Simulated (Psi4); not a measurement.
# wB97X-D/def2-TZVPD (density fitting, core potential, sweep point 4) run of H2O2Sn (SMILES [OH][Sn][OH])

What is the vertical electron affinity of H2O2Sn at wB97X-D/def2-TZVPD (density fitting, core potential, sweep point 4)? The job is set up through a Python script.

The calculation is run with Psi4 1.11.

**1. The molecule**

H2O2Sn: 5 atoms, total charge 0, spin state singlet. As SMILES, `[OH][Sn][OH]`. Geometry: relaxed at PBE0-D4/def2-TZVP.

Bond lengths: O1–Sn2 1.987 Å, Sn2–O3 1.966 Å, O1–H4 0.960 Å, O3–H5 0.964 Å. Angles: O1–Sn2–O3 91.9°, Sn2–O1–H4 116.9°, Sn2–O3–H5 111.9°.

**2. The energy at wB97X-D/def2-TZVPD (density fitting, core potential, sweep point 4)**

Contents of h2o2sn.py:

```python
import psi4

psi4.set_memory(1600000000)
psi4.set_num_threads(1)
psi4.core.set_output_file('h2o2sn.out', False)

m = psi4.geometry("""
0 1
O     -1.86005742     0.33599330    -1.15991390
Sn    -0.29045091    -1.78371249     1.51348165
O      2.95137426     0.00548021     1.20205479
H     -3.59274731    -0.01058247    -1.57111830
H      2.88598974     1.31354863    -0.06292788
units bohr
symmetry c1
""")

options = {'basis': 'def2-TZVPD', 'puream': True, 'scf_type': 'df', 'dft_radial_points': 99, 'dft_spherical_points': 590}
psi4.set_options(options)

e_tot, wfn = psi4.energy('wb97x-d', return_wfn=True)
print(f'total energy {e_tot:.8f} hartree = {e_tot * 27.211386:.5f} eV')
```

Run with:

```bash
$ python h2o2sn.py
```

h2o2sn.out (excerpt; [...] marks lines left out):

```text
[...]
    !!!  WARNING: ECP capability is in beta. Please check occupations closely.  !!!
[...]
  Running in c1 symmetry.
[...]
  Nuclear repulsion =  127.037901338857409
[...]
  Multiplicity = 1
[...]
  Nalpha       = 20
  Nbeta        = 20
[...]
   @DF-RKS iter   1:  -365.59896298845683   -1.50556e+00   7.59315e-03 DIIS/ADIIS
[...]
   @DF-RKS iter   9:  -366.10100130584266   -2.34666e-07   7.86206e-07 DIIS
[...]
    Orbital Energies [Eh]
    ---------------------
    Doubly Occupied:
       1A    -19.235217     2A    -19.229651     3A     -5.214022
       4A     -3.556307     5A     -3.548546     6A     -3.545009
       7A     -1.141386     8A     -1.135484     9A     -1.122581
      10A     -1.119444    11A     -1.113608    12A     -1.057990
      13A     -1.027948    14A     -0.602028    15A     -0.550823
      16A     -0.467126    17A     -0.411740    18A     -0.410984
      19A     -0.383664    20A     -0.344433
[...]
  @DF-RKS Final Energy:  -366.10100130584266
   => Energetics <=
    Nuclear Repulsion Energy =            127.0379013388574094
    One-Electron Energy =                -839.0521384787952002
    Two-Electron Energy =                 370.9669007542081545
    DFT Exchange-Correlation Energy =     -25.0528238916402302
    Empirical Dispersion Energy =          -0.0008410284727940
    VV10 Nonlocal Energy =                  0.0000000000000000
    Total Energy =                       -366.1010013058426580
[...]
 Multipole Moments:
 ------------------------------------------------------------------------------------
     Multipole            Electronic (a.u.)      Nuclear  (a.u.)        Total (a.u.)
 ------------------------------------------------------------------------------------
 L = 1.  Multiply by 2.5417464519 to convert [e a0] to [Debye]
 Dipole X            :         -7.2066954            6.3334203           -0.8732750
 Dipole Y            :        -19.1367272           18.6165279           -0.5201993
 Dipole Z            :         15.0305671          -14.9107793            0.1197878
 Magnitude           :                                                    1.0235066
[...]
```

On the terminal:

```text
total energy -366.10100131 hartree = -9962.11566 eV
```

Run time: 23 s. Hardware: 1 thread of Intel Xeon Platinum 8488C (Sapphire Rapids), shared host; peak memory 0.96 GiB.

**3. The doublet anion at the same level**

Contents of h2o2sn.py:

```python
import psi4

psi4.set_memory(1600000000)
psi4.set_num_threads(1)
psi4.core.set_output_file('psi4.out', False)

m = psi4.geometry("""
-1 2
O     -1.86005742     0.33599330    -1.15991390
Sn    -0.29045091    -1.78371249     1.51348165
O      2.95137426     0.00548021     1.20205479
H     -3.59274731    -0.01058247    -1.57111830
H      2.88598974     1.31354863    -0.06292788
units au
symmetry c1
""")

psi4.set_options({
    'basis': 'def2-TZVPD',
    'reference': 'uks',
    'puream': True,
    'scf_type': 'df',
    'dft_radial_points': 99,
    'dft_spherical_points': 590,
    'maxiter': 100,
})

e = psi4.energy("wb97x-d")
print(f'total energy {e:.8f} hartree = {e * 27.211386:.5f} eV')
```

Run with:

```bash
$ python h2o2sn.py
```

psi4.out (excerpt; [...] marks lines left out):

```text
[...]
    !!!  WARNING: ECP capability is in beta. Please check occupations closely.  !!!
[...]
  Running in c1 symmetry.
[...]
  Nuclear repulsion =  127.037901338857409
[...]
  Multiplicity = 2
[...]
  Nalpha       = 21
  Nbeta        = 20
[...]
   @DF-UKS iter   2:  -364.76495940377964    6.85046e-01   1.21313e-02 DIIS/ADIIS
[...]
   @DF-UKS iter  10:  -366.10756882298392   -4.01467e-07   8.08632e-07 DIIS
[...]
   @S^2 Observed:                7.531460870E-01
[...]
  @DF-UKS Final Energy:  -366.10756882298392
   => Energetics <=
    Nuclear Repulsion Energy =            127.0379013388574094
    One-Electron Energy =                -847.5934959232521351
    Two-Electron Energy =                 379.5944049173664325
    DFT Exchange-Correlation Energy =     -25.1455381274828547
    Empirical Dispersion Energy =          -0.0008410284727940
    VV10 Nonlocal Energy =                  0.0000000000000000
    Total Energy =                       -366.1075688229839216
[...]
 Multipole Moments:
 ------------------------------------------------------------------------------------
     Multipole            Electronic (a.u.)      Nuclear  (a.u.)        Total (a.u.)
 ------------------------------------------------------------------------------------
 L = 1.  Multiply by 2.5417464519 to convert [e a0] to [Debye]
 Dipole X            :         -6.8967884            6.3334203           -0.5633680
 Dipole Y            :        -18.6086994           18.6165279            0.0078285
 Dipole Z            :         14.6632136          -14.9107793           -0.2475656
 Magnitude           :                                                    0.6154133
[...]
```

On the terminal:

```text
total energy -366.10756882 hartree = -9962.29437 eV
```

It took 27 s on 1 thread of Intel Xeon Platinum 8488C (Sapphire Rapids), shared host; peak memory 0.97 GiB.

**4. Outcome**

At wB97X-D/def2-TZVPD (density fitting, core potential, sweep point 4):

| quantity | value |
| --- | --- |
| singlet H2O2Sn: total energy | -366.10100 Eh |
| singlet H2O2Sn: dipole moment | 2.60 D |
| singlet H2O2Sn: HOMO energy | -9.37 eV |
| singlet H2O2Sn: LUMO energy | -0.45 eV |
| singlet H2O2Sn: HOMO–LUMO gap | 8.92 eV |
| singlet H2O2Sn: dispersion energy | -2.21 kJ/mol |
| doublet anion: total energy | -366.10757 Eh |
| doublet anion: HOMO energy (highest over α and β) | 0.04 eV |
| doublet anion: LUMO energy (lowest over α and β) | 4.80 eV |
| doublet anion: dispersion energy | -2.21 kJ/mol |
| doublet anion: ⟨S²⟩ | 0.753 |
| vertical electron affinity (to the doublet anion) | 0.179 eV |

**Reading.** At fixed nuclei the extra electron is bound by 0.18 eV (17.2 kJ/mol). The HOMO of this anion lies above zero, so its frontier levels hang on the basis. 
